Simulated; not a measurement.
# H4P2 (diphosphine) at PBE-QIDH/aug-cc-pVDZ

What is the electronic atomisation energy of H4P2 (diphosphine) at PBE-QIDH/aug-cc-pVDZ? 

Program for the calculation: unnamed code.

## Step 1: The system as given

The species is H4P2 (6 atoms), typed as a singlet with charge 0. As SMILES, `PP`. The shape is that of a PBE0-D4/def2-TZVP optimisation.

Bond lengths: P1–P2 2.227 Å, P1–H3 1.422 Å, P1–H4 1.422 Å, P2–H5 1.422 Å, P2–H6 1.422 Å. Angles: P1–P2–H5 93.6°, P1–P2–H6 93.6°, P2–P1–H3 93.6°, P2–P1–H4 93.6°, H5–P2–H6 92.0°, H3–P1–H4 92.0°.

## Step 2: The energy at PBE-QIDH/aug-cc-pVDZ

job.yaml

```yaml
crystal:
  periodic: [false, false, false]
  atoms:
    - {symbol: P, position_ang: [0.365100, -1.048800, -0.082300]}
    - {symbol: P, position_ang: [-0.365200, 1.049100, 0.078100]}
    - {symbol: H, position_ang: [-0.497000, -1.521600, 0.945000]}
    - {symbol: H, position_ang: [-0.572100, -1.392900, -1.094900]}
    - {symbol: H, position_ang: [0.502800, 1.524600, -0.942900]}
    - {symbol: H, position_ang: [0.566400, 1.389600, 1.097000]}
basis:
  gaussian: {orbitals: aug-cc-pVDZ}
output: {orbitals: {seedname: orbitals}}
correlation: {frozen_orbitals: {H: 0, P: 5}}
hamiltonian: {xc: {name: PBE-QIDH}}
accuracy: high
```

Started as:

```bash
$ dft run job.yaml --threads 1 --pin off --max-ram 3480MiB --events-out events.jsonl --progress --plain --runs-dir runs
```

The program printed:

```text
Warning: RAYON_NUM_THREADS=1 ignored (pool sized by the plan → 1); use --threads N
Functional definition: PBE-QIDH
  name "PBE-QIDH"
  parameter a = 3^(-1/3)
  parameter c = 1/3
  exchange = (1 - a)*pbe_x + a*exact_x
  correlation = (1 - c)*pbe_c + c*(mp2_os + mp2_ss)
1824 factors; integrals over basis functions are off by at most 3.4e-9 eV
mean field evaluation 1: about -18626.8792 eV, gradient 9.0e0 eV
mean field evaluation 2: about -18626.8812 eV, gradient 9.0e0 eV
mean field evaluation 4: about -18627.3229 eV, gradient 1.0e0 eV
mean field evaluation 8: about -18627.3287 eV, gradient 6.5e-3 eV
mean field evaluation 16: about -18627.3287 eV, gradient 4.3e-7 eV
mean field -18627.32869523 eV, -684.5417034929 hartree, gradient 2.8e-8 eV, S^2 0.000000; 0 other end points of the search recorded, 0 dependent functions left out
10 core orbitals not correlated: weight in the atoms' cores, before any rotation towards them, 1.000 or more for the frozen orbitals, at most 0.000 for the correlated occupied ones
reference -18627.32869724 eV, -684.5417035668 hartree; 7, 7 occupied and 73, 73 virtual orbitals, 1824 factors
second order -8.36260256 eV of doubles, -0.00000000 eV of singles
Total energy: -18630.11623143 eV, -684.6441435587 hartree
```

It took 9 s on 1 thread of Arm Neoverse V1, shared host; peak memory 0.26 GiB.

## Step 3: The H atom

molecule.yaml

```yaml
crystal:
  periodic: [false, false, false]
  atoms:
    - {symbol: H, position_ang: [0.000000, 0.000000, 0.000000]}
basis:
  gaussian: {orbitals: aug-cc-pVDZ}
magnetization: {spin_polarized: true, initial_magnetization: 1}
hamiltonian: {xc: {name: PBE-QIDH}}
correlation: {frozen_orbitals: {H: 0}}
accuracy: high
```

Run the same way, it converges to -0.50137 Eh (log not shown).

## Step 4: The P atom at the same level

run.yaml

```yaml
crystal:
  periodic: [false, false, false]
  atoms:
    - {symbol: P, position_ang: [0.000000, 0.000000, 0.000000]}
basis:
  gaussian:
    orbitals: aug-cc-pVDZ
magnetization:
  spin_polarized: true
  initial_magnetization: 3
hamiltonian:
  xc: {name: PBE-QIDH}
correlation:
  frozen_orbitals: {P: 5}
accuracy: high
```

Run the same way, it converges to -341.04412 Eh (log not shown).

## Step 5: Results

At PBE-QIDH/aug-cc-pVDZ, 10 core orbitals frozen:

| quantity | value |
| --- | --- |
| molecule: total energy | -684.64414 Eh |
| molecule: HOMO energy (SCF part's orbitals) | -8.52 eV |
| molecule: LUMO energy (SCF part's orbitals) | 0.50 eV |
| molecule: HOMO–LUMO gap (SCF part's orbitals) | 9.02 eV |
| H atom: total energy | -0.50137 Eh |
| H atom: ⟨S²⟩ | 0.750 |
| P atom: total energy | -341.04412 Eh |
| P atom: ⟨S²⟩ | 3.750 |
| electronic atomisation energy | 14.978 eV |

Taking the molecule apart into free atoms costs 14.98 eV (1445 kJ/mol), before zero-point energy and without spin-orbit coupling.
